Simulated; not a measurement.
# BiBTe4: the cost of one run

Program: an electronic-structure code. Level of theory: DFT LDA, scalar-relativistic, plane waves, PAW. These are calculated values, not measurements.

2 further runs of the same task are left out: 2 set aside as unsound or not needed. Runs told in other sessions of the task aren't counted.

**1. The starting structure**

Symmetry: I-4, No. 82, tetragonal system. Conventional cell: a = 4.439 Å, b = 4.439 Å, c = 6.742 Å, α = 90.00°, β = 90.00°, γ = 90.00°. B (site symmetry -4) has 4 O at 1.46 Å in its first shell of neighbours. As (site symmetry -4) is surrounded by 4 O at 1.69 Å. Around O (site symmetry 1) lie 1 B at 1.46 Å and 1 As at 1.69 Å.

Coordinates:

```
CELL_PARAMETERS angstrom
-2.21930 2.21930 3.37086
2.21930 -2.21930 3.37086
2.21930 2.21930 -3.37086
ATOMIC_POSITIONS crystal
B 0.75000 0.25000 0.50000
As 0.00000 0.00000 0.00000
O 0.41002 0.29596 0.44042
O 0.70404 0.14446 0.11406
O 0.85554 0.96960 0.55958
O 0.03040 0.58998 0.88594
```

It is the result of an earlier relaxation at this level (volume 11.07 Å³/atom; gap on the mesh: 4.72 eV).

**2. The substitution As → Bi, O → Te**

BiBTe4 starts from the relaxed positions of BAsO4, with all lengths scaled by 1.393, a guess from tabulated radii.

**3. Probe: one point at the start (BiBTe4)**

Input file input.yaml:

```yaml
crystal:
  lattice:
    - [-3.0921824024, 3.0921824024, 4.6966720968]
    - [3.0921824024, -3.0921824024, 4.6966720968]
    - [3.0921824024, 3.0921824024, -4.6966720968]
  atoms:
    - { symbol: B, position: [0.75, 0.25, 0.5] }
    - { symbol: Bi, position: [0.0, 0.0, 0.0] }
    - { symbol: Te, position: [0.410020678, 0.2959636622, 0.440423412] }
    - { symbol: Te, position: [0.7040363378, 0.1444597498, 0.1140570157] }
    - { symbol: Te, position: [0.8555402502, 0.9695972659, 0.559576588] }
    - { symbol: Te, position: [0.0304027341, 0.589979322, 0.8859429843] }
basis:
  ecutwfc: 420
kpoints:
  mp_grid: { grid: [4, 4, 4] }
hamiltonian:
  xc: lda
scf:
  occupations: { method: gaussian, width: 0.1 }
output:
  forces: true
  stress: true
  eigenvalues: true
```

Command:

```bash
$ dft run input.yaml --threads 1 --pin off --max-ram 2560MiB --backend cpu --events-out ev --progress --plain --runs-dir out
```

Q: Estimate wall time and peak memory on 1 thread of Arm Neoverse V2, shared host.

About 9.3 s, with a peak of 0.4 GiB.
